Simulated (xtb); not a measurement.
# GaNH3OF (SMILES [NH2][Ga]([OH])[F]): GFN1-xTB

What is the energy change on altering one bond length of GaNH3OF at GFN1-xTB? 

Program for the calculation: xtb 6.7.1.

15 further runs of the same task are left out: 15 set aside as unsound or not needed.

### 1 Starting point

The species is GaNH3OF (7 atoms), meant as a singlet with charge 0. As SMILES, `[NH2][Ga]([OH])[F]`. Geometry: a GFN2-xTB relaxation, a rough one for these elements and not checked as a minimum. This is one conformer, not always the lowest.

Bond lengths: N1–Ga2 1.834 Å, Ga2–O3 1.734 Å, Ga2–F4 1.755 Å, N1–H5 1.016 Å, N1–H6 1.015 Å, O3–H7 0.959 Å. Angles: N1–Ga2–O3 124.7°, N1–Ga2–F4 120.1°, O3–Ga2–F4 115.1°, Ga2–N1–H5 114.5°, Ga2–N1–H6 113.5°, Ga2–O3–H7 118.9°, H5–N1–H6 109.6°.

### 2 Energy and gradient at GFN1-xTB

struc.xyz reads:

```xyz
7

N     -0.85149     1.15823    -0.37620
Ga     0.08829    -0.39013    -0.08988
O      1.67553    -0.46720     0.60431
F     -0.56439    -1.92844    -0.62647
H     -1.85962     1.03905    -0.41292
H     -0.62066     1.89826     0.27858
H      2.13233    -1.30977     0.62258
```

The run is started by

```
xtb struc.xyz --grad --gfn 1 | tee struc.out
```

Log:

```text
* xtb version 6.7.1
[...]
          :  # basis functions                  28          :
[...]
          :  # electrons                        24          :
[...]
          :  Hamiltonian                  GFN1-xTB          :
[...]
          :  net charge                          0          :
          :  unpaired electrons                  0          :
[...]
   *** convergence criteria satisfied after 10 iterations ***
[...]
         ::                     SUMMARY                     ::
         :::::::::::::::::::::::::::::::::::::::::::::::::::::
         :: total energy             -16.054127525322 Eh    ::
         :: gradient norm              0.021345109112 Eh/a0 ::
         :: HOMO-LUMO gap              5.288055168890 eV    ::
         ::.................................................::
         :: SCC energy               -16.129689080195 Eh    ::
         :: -> electrostatic           0.093771504482 Eh    ::
         :: repulsion energy           0.076913324789 Eh    ::
         :: dispersion energy         -0.001351769916 Eh    ::
         :: halogen bond corr.         0.000000000000 Eh    ::
         :: add. restraining           0.000000000000 Eh    ::
         :: total charge               0.000000000000 e     ::
         :::::::::::::::::::::::::::::::::::::::::::::::::::::
[...]
        12        2.0000           -0.4179824             -11.3739 (HOMO)
        13                         -0.2236499              -6.0858 (LUMO)
[...]
     #   Z sym  total        # sym  WBO       # sym  WBO       # sym  WBO
 ---------------------------------------------------------------------------
     1   7 N    3.137 --     2 Ga   1.142     5 H    0.920     6 H    0.916
     2  31 Ga   3.322 --     1 N    1.142     3 O    1.139     4 F    0.962
     3   8 O    2.126 --     2 Ga   1.139     7 H    0.849
     4   9 F    1.103 --     2 Ga   0.962
     5   1 H    0.958 --     1 N    0.920
     6   1 H    0.957 --     1 N    0.916
     7   1 H    0.876 --     3 O    0.849
 ---------------------------------------------------------------------------
[...]
          | TOTAL ENERGY              -16.054127525322 Eh   |
          | GRADIENT NORM               0.021345109112 Eh/α |
          | HOMO-LUMO GAP               5.288055168890 eV   |
           -------------------------------------------------
[...]
```

Standard error:

```text
normal termination of xtb
```

Wall time 0.042 s (1 thread of Intel Xeon Platinum 8259CL at 2.50GHz (Skylake/Cascade Lake), shared host).

### 3 The distorted shape

struc.xyz reads:

```xyz
7

N     -1.133447     1.622776    -0.462103
Ga     0.088290    -0.390130    -0.089880
O      1.675530    -0.467200     0.604310
F     -0.564390    -1.928440    -0.626470
H     -2.141577     1.503596    -0.498823
H     -0.902617     2.362806     0.192677
H      2.132330    -1.309770     0.622580
```

The run is started by

```
xtb struc.xyz --grad --gfn1 > out.txt
```

Log:

```text
* xtb version 6.7.1
[...]
[WARNING] Please study the warnings concerning your input carefully
-1- prog_main_parseArguments: The use of '--gfn1' is discouraged, please use '--gfn 1' next time
########################################################################
[...]
          :  # basis functions                  28          :
[...]
          :  # electrons                        24          :
[...]
          :  Hamiltonian                  GFN1-xTB          :
[...]
          :  net charge                          0          :
          :  unpaired electrons                  0          :
[...]
   *** convergence criteria satisfied after 12 iterations ***
[...]
         ::                     SUMMARY                     ::
         :::::::::::::::::::::::::::::::::::::::::::::::::::::
         :: total energy             -16.008653108813 Eh    ::
         :: gradient norm              0.078206696566 Eh/a0 ::
         :: HOMO-LUMO gap              2.486626122618 eV    ::
         ::.................................................::
         :: SCC energy               -16.075418126552 Eh    ::
         :: -> electrostatic           0.089402468992 Eh    ::
         :: repulsion energy           0.068062925952 Eh    ::
         :: dispersion energy         -0.001297908213 Eh    ::
         :: halogen bond corr.         0.000000000000 Eh    ::
         :: add. restraining           0.000000000000 Eh    ::
         :: total charge               0.000000000000 e     ::
         :::::::::::::::::::::::::::::::::::::::::::::::::::::
[...]
        12        2.0000           -0.4011711             -10.9164 (HOMO)
        13                         -0.3097893              -8.4298 (LUMO)
[...]
     #   Z sym  total        # sym  WBO       # sym  WBO       # sym  WBO
 ---------------------------------------------------------------------------
     1   7 N    3.051 --     2 Ga   0.982     5 H    0.936     6 H    0.935
                             4 F    0.101
     2  31 Ga   3.161 --     3 O    1.144     1 N    0.982     4 F    0.972
     3   8 O    2.140 --     2 Ga   1.144     7 H    0.840
     4   9 F    1.144 --     2 Ga   0.972     1 N    0.101
     5   1 H    0.964 --     1 N    0.936
     6   1 H    0.965 --     1 N    0.935
     7   1 H    0.873 --     3 O    0.840
 ---------------------------------------------------------------------------
[...]
          | TOTAL ENERGY              -16.008653108813 Eh   |
          | GRADIENT NORM               0.078206696566 Eh/α |
          | HOMO-LUMO GAP               2.486626122618 eV   |
           -------------------------------------------------
[...]
```

Standard error:

```text
normal termination of xtb
```

It took 0.038 s on 1 thread of Intel Xeon Platinum 8259CL at 2.50GHz (Skylake/Cascade Lake), shared host.

### 4 Summary of results

Level: GFN1-xTB.

| quantity | value |
| --- | --- |
| first shape: total energy | -16.05413 Eh |
| first shape: dipole moment | 1.96 D |
| first shape: HOMO energy | -11.37 eV |
| first shape: LUMO energy | -6.09 eV |
| first shape: HOMO–LUMO gap | 5.29 eV |
| first shape: dispersion energy | -3.55 kJ/mol |
| first shape: largest force on an atom | 0.812 eV/Å |
| distorted shape: total energy | -16.00865 Eh |
| distorted shape: dipole moment | 1.72 D |
| distorted shape: HOMO energy | -10.92 eV |
| distorted shape: LUMO energy | -8.43 eV |
| distorted shape: HOMO–LUMO gap | 2.49 eV |
| distorted shape: dispersion energy | -3.41 kJ/mol |
| distorted shape: largest force on an atom | 3.105 eV/Å |
| energy change with the N1–Ga2 bond stretched from 1.834 to 2.384 Å | 1.237 eV |

With the N1–Ga2 bond stretched from 1.834 to 2.384 Å the energy rises by 1.24 eV (119 kJ/mol). The first shape isn't relaxed at this level, so the change isn't measured from a minimum. The largest force (first shape) is 0.81 eV/Å: the shape isn't a stationary point for this species at this level. Mulliken charges (distorted shape) run from -0.57 on O3 to +0.66 on Ga2.
